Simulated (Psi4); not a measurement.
# U-wB97X-D/def2-TZVPD (core potential, sweep point 5) run of CH4Sb (SMILES [CH3][SbH])

Aim: the vertical ionisation energy of CH4Sb at U-wB97X-D/def2-TZVPD (core potential, sweep point 5), from 2 runs. 

The results are computed with Psi4 1.11.

4 further runs of the same task are left out: 4 set aside as unsound or not needed.

**1. The system as given**

CH4Sb: 6 atoms, total charge 0, spin state doublet. As SMILES, `[CH3][SbH]`. The coordinates come from a PBE0-D4/def2-TZVP relaxation.

Bond lengths: C1–Sb2 2.162 Å, C1–H3 1.090 Å, C1–H4 1.089 Å, C1–H5 1.090 Å, Sb2–H6 1.716 Å. Angles: C1–Sb2–H6 92.8°, Sb2–C1–H3 109.9°, Sb2–C1–H4 109.1°, Sb2–C1–H5 109.9°, H3–C1–H4 109.4°, H3–C1–H5 109.1°, H4–C1–H5 109.5°.

**2. The energy at U-wB97X-D/def2-TZVPD (core potential, sweep point 5)**

File job.dat:

```
memory 1.6 GB

molecule {
  0 2
  C     -0.222200    -0.364200    -0.463900
  Sb     0.247900     0.031100     1.609100
  H     -0.906500     0.396400    -0.840600
  H     -0.691100    -1.344500    -0.542000
  H      0.690200    -0.349600    -1.060500
  H      0.924000     1.566800     1.251600
  symmetry c1
}

set {
  basis                def2-TZVPD
  reference            uks
  puream               true
  scf_type             pk
  dft_radial_points    75
  dft_spherical_points 302
  maxiter              150
}

energy_value, wavefunction = energy("wb97x-d", return_wfn=True)
```

Launch:

```
$ psi4 -i job.dat -o job.out -n 1
```

job.out:

```text
[...]
    !!!  WARNING: ECP capability is in beta. Please check occupations closely.  !!!
[...]
  Running in c1 symmetry.
[...]
  Nuclear repulsion =   65.498277813028523
[...]
  Multiplicity = 2
[...]
  Nalpha       = 17
  Nbeta        = 16
[...]
    Number of basis functions: 129
[...]
   @UKS iter   1:  -280.45299945119410   -1.57988e+00   6.76900e-03 ADIIS/DIIS
[...]
   @UKS iter   9:  -280.81165720811288   -3.74374e-08   4.09720e-07 DIIS
[...]
   @S^2 Observed:                7.524749864E-01
[...]
    Orbital Energies [Eh]
    ---------------------
    Alpha Occupied:
       1A    -10.284204     2A     -5.817600     3A     -4.044198
       4A     -4.041457     5A     -4.037561     6A     -1.385861
       7A     -1.385046     8A     -1.382309     9A     -1.381615
      10A     -1.379246    11A     -0.798322    12A     -0.628165
      13A     -0.498194    14A     -0.497274    15A     -0.395911
      16A     -0.344349    17A     -0.275984
    Alpha Virtual:
      18A      0.044793    19A      0.062892    20A      0.087961
      21A      0.118990    22A      0.121989    23A      0.133233
      24A      0.140567    25A      0.146098    26A      0.156494
[...]
  @UKS Final Energy:  -280.81165720811288
   => Energetics <=
    Nuclear Repulsion Energy =             65.4982778130285226
    One-Electron Energy =                -603.8647052903809254
    Two-Electron Energy =                 275.5687026214022808
    DFT Exchange-Correlation Energy =     -18.0124392001034259
    Empirical Dispersion Energy =          -0.0014931520592998
    VV10 Nonlocal Energy =                  0.0000000000000000
    Total Energy =                       -280.8116572081128766
[...]
 Multipole Moments:
 ------------------------------------------------------------------------------------
     Multipole            Electronic (a.u.)      Nuclear  (a.u.)        Total (a.u.)
 ------------------------------------------------------------------------------------
 L = 1.  Multiply by 2.5417464519 to convert [e a0] to [Debye]
 Dipole X            :          4.0636774           -4.1561181           -0.0924407
 Dipole Y            :          1.9910487           -2.1147617           -0.1237130
 Dipole Z            :         22.8411078          -23.0894279           -0.2483201
 Magnitude           :                                                    0.2924261
[...]
```

It took 29 s on 1 thread of AMD EPYC 7R43 (Zen 3), shared host; peak memory 1.1 GiB.

**3. The singlet cation**

File job.dat:

```
memory 1600 mb

molecule m {
  1 1
  C     -0.222200    -0.364200    -0.463900
  Sb     0.247900     0.031100     1.609100
  H     -0.906500     0.396400    -0.840600
  H     -0.691100    -1.344500    -0.542000
  H      0.690200    -0.349600    -1.060500
  H      0.924000     1.566800     1.251600
  units angstrom
  symmetry c1
}

set {
  basis                def2-TZVPD
  puream               true
  scf_type             pk
  dft_radial_points    75
  dft_spherical_points 302
}

e_tot, wfn = energy("wb97x-d", return_wfn=True)
```

Launch:

```
$ psi4 job.dat job.out -n 1
```

job.out:

```text
[...]
    !!!  WARNING: ECP capability is in beta. Please check occupations closely.  !!!
[...]
  Running in c1 symmetry.
[...]
  Nuclear repulsion =   65.498277813028523
[...]
  Multiplicity = 1
[...]
  Nalpha       = 16
  Nbeta        = 16
[...]
    Number of basis functions: 129
[...]
   @RKS iter   1:  -280.28752343669169   -1.41440e+00   5.75407e-03 ADIIS/DIIS
[...]
   @RKS iter   8:  -280.51781207824007   -2.66831e-07   8.32329e-07 DIIS
[...]
    Orbital Energies [Eh]
    ---------------------
    Doubly Occupied:
       1A    -10.496097     2A     -6.107575     3A     -4.344098
       4A     -4.326446     5A     -4.322269     6A     -1.683120
       7A     -1.678474     8A     -1.674887     9A     -1.662474
      10A     -1.659982    11A     -1.011896    12A     -0.866798
      13A     -0.702199    14A     -0.699727    15A     -0.626805
      16A     -0.578777
[...]
  @RKS Final Energy:  -280.51781207824007
   => Energetics <=
    Nuclear Repulsion Energy =             65.4982778130285226
    One-Electron Energy =                -595.2721044565953434
    Two-Electron Energy =                 267.1416539893314166
    DFT Exchange-Correlation Energy =     -17.8841462719453439
    Empirical Dispersion Energy =          -0.0014931520592998
    VV10 Nonlocal Energy =                  0.0000000000000000
    Total Energy =                       -280.5178120782400697
[...]
 Multipole Moments:
 ------------------------------------------------------------------------------------
     Multipole            Electronic (a.u.)      Nuclear  (a.u.)        Total (a.u.)
 ------------------------------------------------------------------------------------
 L = 1.  Multiply by 2.5417464519 to convert [e a0] to [Debye]
 Dipole X            :          4.0937093           -4.1561181           -0.0624088
 Dipole Y            :          2.1220508           -2.1147617            0.0072890
 Dipole Z            :         22.6081602          -23.0894279           -0.4812677
 Magnitude           :                                                    0.4853520
[...]
```

Run time: 19 s. Hardware: 1 thread of AMD EPYC 7R43 (Zen 3), shared host; peak memory 1.1 GiB.

**4. What came out**

At U-wB97X-D/def2-TZVPD (core potential, sweep point 5):

| quantity | value |
| --- | --- |
| doublet CH4Sb: total energy | -280.81166 Eh |
| doublet CH4Sb: dipole moment | 0.74 D |
| doublet CH4Sb: HOMO energy (highest over α and β) | -7.51 eV |
| doublet CH4Sb: LUMO energy (lowest over α and β) | -1.43 eV |
| doublet CH4Sb: dispersion energy | -3.92 kJ/mol |
| doublet CH4Sb: ⟨S²⟩ | 0.752 |
| singlet cation: total energy | -280.51781 Eh |
| singlet cation: HOMO energy | -15.75 eV |
| singlet cation: LUMO energy | -8.54 eV |
| singlet cation: HOMO–LUMO gap | 7.21 eV |
| singlet cation: dispersion energy | -3.92 kJ/mol |
| vertical ionisation energy (to the singlet cation) | 7.996 eV |

In words: The vertical ionisation energy comes to 8.00 eV (771 kJ/mol). Only the singlet of the ionised species was computed; a triplet could lie lower.
